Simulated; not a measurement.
# HBrO (triplet): trial inputs and their diagnosis at distance Br1–H2 along a hydrogen transfer = 2.014 Å

1 input is run for HBrO (triplet) as typed; the log has to tell whether the result can be used and what must change.

Method: the settings change from run to run; program: unnamed code, Gaussian basis.

4 further runs of the same task are left out: 4 that didn't finish.

**1. What is computed**

The geometry derives from fragments relaxed apart (PBE0/def2-TZVP) and kept rigid, so it is no stationary point. A hydrogen atom is moved between rigid fragments. No spin-orbit coupling is included. The filled d shell of Br may be among the frozen orbitals whatever the setting's name suggests; the logs give the count.

3 atoms, charge 0, spin multiplicity 3.

Atoms are counted from 1 here; the program's logs count them from 0.

Bond lengths: H2–O3 1.089 Å.

**2. Attempt 1**

File in.yaml:

```yaml
crystal:
  periodic: [false, false, false]
  atoms:
    - {symbol: Br, position_ang: [0.000000, 0.000000, -1.705667]}
    - {symbol: H, position_ang: [0.000000, 0.000000, 0.308333]}
    - {symbol: O, position_ang: [0.000000, 0.000000, 1.397333]}
basis:
  gaussian: {orbitals: cc-pVDZ}
magnetization: {spin_polarized: false, initial_magnetization: 2}
correlation: {active_space: {window: {electrons: 4, orbitals: 4}, states: [{multiplicity: 3, weights: [1, 1]}], root: 2}}
accuracy: high
```

Run with:

```sh
$ dft run in.yaml --threads 1 --pin off --events-out ev --progress --plain --max-ram 2393MiB
```

What it wrote:

```text
Error: the active space averages no state 2, counted from zero
```

It took 0.03 s on 1 thread of AMD EPYC 9R45, shared host.

What is wrong: The run was refused. The root asked for lies beyond the states averaged. Fix: average more states or name a lower root.

**3. Summary**

```
attempt                level    ended                                               cause    time
      1  CASSCF(4,4)/cc-pVDZ  refused  the root asked for lies beyond the states averaged  0.03 s
```

1 refused.
